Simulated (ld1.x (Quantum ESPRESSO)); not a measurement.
# Pseudopotential generation for Eu: PAW, PBE

Task: generate the file, and judge it by its errors in other configurations, its logarithmic derivatives, its ghosts and its cutoff.

Method: ld1.x (Quantum ESPRESSO) 7.5, PBE, scalar-relativistic.

## 1. The atom and the settings

The settings as typed:

* element: europium (Eu, Z = 63)
* type: PAW
* frozen core: [Kr] 4d10
* valence charge: 17
* reference configuration: 4f7 5s2 5p6 5d1 6s1 6p0
* partial waves: 5s (bound): rcut 1.80, rcutus 2.05 bohr; 6s (bound): rcut 1.80, rcutus 2.05 bohr; 5p (bound): rcut 2.30, rcutus 2.80 bohr; 6p (bound, empty): rcut 2.30, rcutus 2.80 bohr; 5d (bound): rcut 3.30, rcutus 3.85 bohr; 5d channel at 3.45 Ry: rcut 3.30, rcutus 3.85 bohr; 4f (bound): rcut 0.75, rcutus 0.85 bohr; 4f channel at 0.4 Ry: rcut 0.75, rcutus 0.85 bohr
* local potential: all-electron potential smoothed inside 0.85 bohr (lloc = -1)
* core correction: Bessel-smoothed model core, default radius (core density twice the valence density)
* augmentation charge: PSQ, inside the norm-conserving radii

## 2. Generation

Input file Eu.in:

```
 &input
   title='Eu', zed=63., rel=1, dft='PBE', iswitch=3,
   config='[Xe] 4f7 5d1 6s1 6p0',
   nld=4, rlderiv=4.20, eminld=-5.0, emaxld=5.0, deld=0.02
 /
 &inputp
   pseudotype=3, lpaw=.true., tm=.true., lloc=-1, rcloc=0.85,
   nlcc=.true., new_core_ps=.true.,
   which_augfun='PSQ', rmatch_augfun_nc=.true.,
   file_pseudopw='Eu.UPF', file_wfcaegen='ae.wfc', file_wfcncgen='nc.wfc', file_beta='beta', file_chi='chi', file_wfcusgen='us.wfc'
 /
8
5S  1  0   2.00   0.00  1.80  2.05  0.0
6S  2  0   1.00   0.00  1.80  2.05  0.0
5P  2  1   6.00   0.00  2.30  2.80  0.0
6P  3  1   0.00   0.00  2.30  2.80  0.0
5D  3  2   1.00   0.00  3.30  3.85  0.0
5D  3  2   0.00   3.45  3.30  3.85  0.0
4F  4  3   7.00   0.00  0.75  0.85  0.0
4F  4  3   0.00   0.40  0.75  0.85  0.0
 &test
   configts(1)='4f7 5s2 5p6 5d1 6s1 6p0'
 /
```

Launch:

```sh
$ ld1.x < Eu.in > Eu.out
```

Output in Eu.out (without the banner and most projector matrices):

```text
     Program LD1 v.7.5
     --------------------------- All-electron run ----------------------------

     Eu
     scalar relativistic calculation

     atomic number is 63.00
     dft =PBE   lsd =0 sic =0 latt =0  beta=0.20 tr2=1.0E-14
     Exchange-correlation= PBE
                           (   1   4   3   4   0   0   0)
     mesh =1261 r(mesh) = 100.16965 a.u. xmin = -7.00 dx = 0.01250
     1 Ry =  13.60569312 eV, c = 137.03599908

     n l     nl                  e(Ry)          e(Ha)          e(eV)
     1 0     1S 1( 2.00)     -3555.1732     -1777.5866    -48370.5954
     2 0     2S 1( 2.00)      -583.7446      -291.8723     -7942.2498
     2 1     2P 1( 6.00)      -520.0523      -260.0261     -7075.6719
     3 0     3S 1( 2.00)      -128.4060       -64.2030     -1747.0532
     3 1     3P 1( 6.00)      -108.5879       -54.2939     -1477.4134
     4 0     4S 1( 2.00)       -25.4383       -12.7191      -346.1055
     4 1     4P 1( 6.00)       -18.9199        -9.4600      -257.4184
     3 2     3D 1(10.00)       -82.1074       -41.0537     -1117.1283
     5 0     5S 1( 2.00)        -3.2068        -1.6034       -43.6304
     5 1     5P 1( 6.00)        -1.6767        -0.8384       -22.8129
     4 2     4D 1(10.00)        -9.8419        -4.9210      -133.9061
     4 3     4F 1( 7.00)        -0.1304        -0.0652        -1.7741
     5 2     5D 1( 1.00)        -0.0783        -0.0391        -1.0652
     6 0     6S 1( 1.00)        -0.2427        -0.1213        -3.3015
     6 1     6P 1( 0.00)        -0.0791        -0.0396        -1.0765

     final scf error:  6.0E-15 reached in  38 iterations

     Etot =  -21687.975562 Ry,  -10843.987781 Ha, -295079.939950 eV

     Ekin =   23236.924441 Ry,   11618.462220 Ha,  316154.463065 eV
     Encl =  -52869.284627 Ry,  -26434.642314 Ha, -719323.262273 eV
     Eh   =    8428.462523 Ry,    4214.231261 Ha,  114675.074582 eV
     Exc  =    -484.077898 Ry,    -242.038949 Ha,   -6586.215324 eV

     normalization and overlap integrals

     s(1S/1S) =  1.000000  <r> =   0.0223  <r2> =    0.0007  r(max) =   0.0142
     s(2S/2S) =  1.000000  <r> =   0.0951  <r2> =    0.0107  r(max) =   0.0806
     s(2P/2P) =  1.000000  <r> =   0.0839  <r2> =    0.0086  r(max) =   0.0652
     s(3S/3S) =  1.000000  <r> =   0.2495  <r2> =    0.0711  r(max) =   0.2275
     s(3P/3P) =  1.000000  <r> =   0.2480  <r2> =    0.0713  r(max) =   0.2247
     s(4S/4S) =  1.000000  <r> =   0.5660  <r2> =    0.3615  r(max) =   0.5256
     s(4P/4P) =  1.000000  <r> =   0.5993  <r2> =    0.4085  r(max) =   0.5526
     s(3D/3D) =  1.000000  <r> =   0.2259  <r2> =    0.0600  r(max) =   0.1839
     s(5S/5S) =  1.000000  <r> =   1.3829  <r2> =    2.1545  r(max) =   1.2298
     s(5P/5P) =  1.000000  <r> =   1.6375  <r2> =    3.0580  r(max) =   1.4111
     s(4D/4D) =  1.000000  <r> =   0.6539  <r2> =    0.4964  r(max) =   0.5737
     s(4F/4F) =  1.000001  <r> =   0.9879  <r2> =    1.4029  r(max) =   0.5956
     s(5D/5D) =  1.000000  <r> =   3.7759  <r2> =   18.7144  r(max) =   2.2409
     s(6S/6S) =  1.000000  <r> =   4.4082  <r2> =   22.2219  r(max) =   3.6946
     s(6P/6P) =  1.000000  <r> =   6.4676  <r2> =   48.5457  r(max) =   5.1777

     ------------------------ End of All-electron run ------------------------

     --------------------- Generating PAW atomic setup --------------------

      Generating local potential from pseudized AE potential:
      Matching radius rcloc =   0.8500

      Local pseudo, rcloc= 0.845 Estimated cut-off energy=    34.67 Ry

      Computing core charge for nlcc:

       r > 0.87 : true rho core
      Core charge pseudized with two Bessel functions
      Integrated core pseudo-charge :  25.64
      Wfc-us  5S rcutus= 2.028  Estimated cut-off energy=    13.07 Ry
      Wfc-us  6S rcutus= 2.028  Estimated cut-off energy=    25.45 Ry
      Wfc-us  5P rcutus= 2.806  Estimated cut-off energy=    10.96 Ry
      Wfc-us  6P rcutus= 2.806  Estimated cut-off energy=    20.47 Ry
      Wfc-us  5D rcutus= 3.884  Estimated cut-off energy=     7.55 Ry
      Wfc-us  5D rcutus= 3.884  Estimated cut-off energy=    12.23 Ry
      Wfc-us  4F rcutus= 0.845  Estimated cut-off energy=   217.05 Ry
      Wfc-us  4F rcutus= 0.845  Estimated cut-off energy=   218.97 Ry

     Required augmentation: PSQ   radius:    3.850000
      Problem with multipole  6  2:  6  2 l3=  4      0.0000331

     Q pseudized with Bessel functions
     Expected ecutrho=     955.9760 due to l1=  3   l2=  3

     Estimated PAW energy = -641.807067 Ryd

     The PAW screened D coefficients
    24.53802     8.78847     0.00000     0.00000     0.00000     0.00000
     0.00000     0.00000
     8.78847     3.16626     0.00000     0.00000     0.00000     0.00000
     0.00000     0.00000
     0.00000     0.00000     0.90030     1.52518     0.00000     0.00000
     0.00000     0.00000
     0.00000     0.00000     1.52518     1.11978     0.00000     0.00000
     0.00000     0.00000
     0.00000     0.00000     0.00000     0.00000    -0.03368     0.07117
     0.00000     0.00000
     0.00000     0.00000     0.00000     0.00000     0.07117     0.48506
     0.00000     0.00000
     0.00000     0.00000     0.00000     0.00000     0.00000     0.00000
    -3.03811    -2.09521
     0.00000     0.00000     0.00000     0.00000     0.00000     0.00000
    -2.09521    -1.44384

     The PAW descreened D coefficients (US)
     2.63430     0.53095     0.00000     0.00000     0.00000     0.00000
     0.00000     0.00000
     0.53095     0.36824     0.00000     0.00000     0.00000     0.00000
     0.00000     0.00000
     0.00000     0.00000     4.32700     0.43922     0.00000     0.00000
     0.00000     0.00000
     0.00000     0.00000     0.43922    -1.74027     0.00000     0.00000
     0.00000     0.00000
     0.00000     0.00000     0.00000     0.00000     1.09540     2.43116
     0.00000     0.00000
     0.00000     0.00000     0.00000     0.00000     2.43116     2.09439
     0.00000     0.00000
     0.00000     0.00000     0.00000     0.00000     0.00000     0.00000
     7.83222     5.59008
     0.00000     0.00000     0.00000     0.00000     0.00000     0.00000
     5.59008     3.98964

     ------------------- End of pseudopotential generation -------------------

     [... the all-electron block is printed once more ...]


     Computing logarithmic derivative in   4.21283
     Computing logarithmic derivative in   4.21283
     Computing the partial wave expansion
     R is outside the sphere for l=    0 j= 0.00
     R is outside the sphere for l=    0 j= 0.00
     R is outside the sphere for l=    1 j= 0.00
     R is outside the sphere for l=    1 j= 0.00
     R is outside the sphere for l=    2 j= 0.00
     R is outside the sphere for l=    2 j= 0.00
     R is outside the sphere for l=    3 j= 0.00
     R is outside the sphere for l=    3 j= 0.00

     ---------------------- Testing the pseudopotential ----------------------

     Eu
     scalar relativistic calculation

     atomic number is 63.00   valence charge is 17.00
     dft = SLA  PW   PBX  PBC   lsd =0 sic =0 latt =0  beta=0.20 tr2=1.0E-14
     mesh =1261 r(mesh) = 100.16965 xmin = -7.00 dx = 0.01250

     n l     nl             e AE (Ry)        e PS (Ry)    De AE-PS (Ry)
     4 3     4F   1( 7.00)       -0.13039       -0.13059        0.00019
     1 0     5S   1( 2.00)       -3.20678       -3.20705        0.00027
     2 1     5P   1( 6.00)       -1.67672       -1.67695        0.00024
     3 2     5D   1( 1.00)       -0.07829       -0.07841        0.00012
     2 0     6S   1( 1.00)       -0.24265       -0.24273        0.00008
     3 1     6P   1( 0.00)       -0.07912       -0.07918        0.00006

     eps = 8.8E-15  iter = 11

     Etot =  -21687.975562 Ry,  -10843.987781 Ha, -295079.939950 eV
     Etotps =  -641.806125 Ry,    -320.903063 Ha,   -8732.217182 eV

     Ekin =     368.914371 Ry,     184.457185 Ha,    5019.335716 eV
     Encl =    -704.998990 Ry,    -352.499495 Ha,   -9591.999906 eV
     Ehrt =     178.355916 Ry,      89.177958 Ha,    2426.655854 eV
     Ecxc =    -484.077422 Ry,    -242.038711 Ha,   -6586.208845 eV
     (Ecc =     -90.960354 Ry,     -45.480177 Ha,   -1237.578667 eV)

     ---------------------- End of pseudopotential test ----------------------
```

Run time: 2.6 s. Hardware: 1 thread of Neoverse-V2, shared host. This counts the later configuration tests of the new file too.

Partial waves on a coarse radial grid (AE all-electron, PS pseudo):

```
r (bohr)    5d AE   5d PS   4f AE   4f PS
   0.192   0.1020  0.0007  0.3177  0.0482
   0.385  -0.1575  0.0053  0.8567  0.4556
   0.578  -0.1829  0.0173  1.0240  0.9416
   0.770  -0.0418  0.0388  0.9620  0.9633
   0.962   0.1255  0.0711  0.8327  0.8327
   1.155   0.2666  0.1137  0.7005  0.7005
   1.348   0.3701  0.1646  0.5843  0.5843
   1.540   0.4393  0.2205  0.4874  0.4874
   1.732   0.4822  0.2778  0.4077  0.4077
   1.925   0.5058  0.3328  0.3423  0.3423
   2.118   0.5158  0.3814  0.2890  0.2890
   2.310   0.5165  0.4206  0.2458  0.2458
   2.502   0.5111  0.4490  0.2103  0.2103
   2.695   0.5017  0.4660  0.1811  0.1811
   2.888   0.4899  0.4723  0.1569  0.1569
   3.080   0.4766  0.4697  0.1368  0.1368
   3.272   0.4626  0.4608  0.1200  0.1200
   3.465   0.4481  0.4480  0.1058  0.1058
   3.658   0.4336  0.4336  0.0937  0.0937
   3.850   0.4191  0.4191  0.0834  0.0834
   4.043   0.4045  0.4045  0.0745  0.0745
   4.235   0.3900  0.3900  0.0668  0.0668
   4.428   0.3756  0.3756  0.0600  0.0600
   4.620   0.3613  0.3613  0.0541  0.0541
   4.812   0.3471  0.3471  0.0489  0.0489
   5.005   0.3330  0.3330  0.0442  0.0442
```

(Continued in part 2 of 2.)
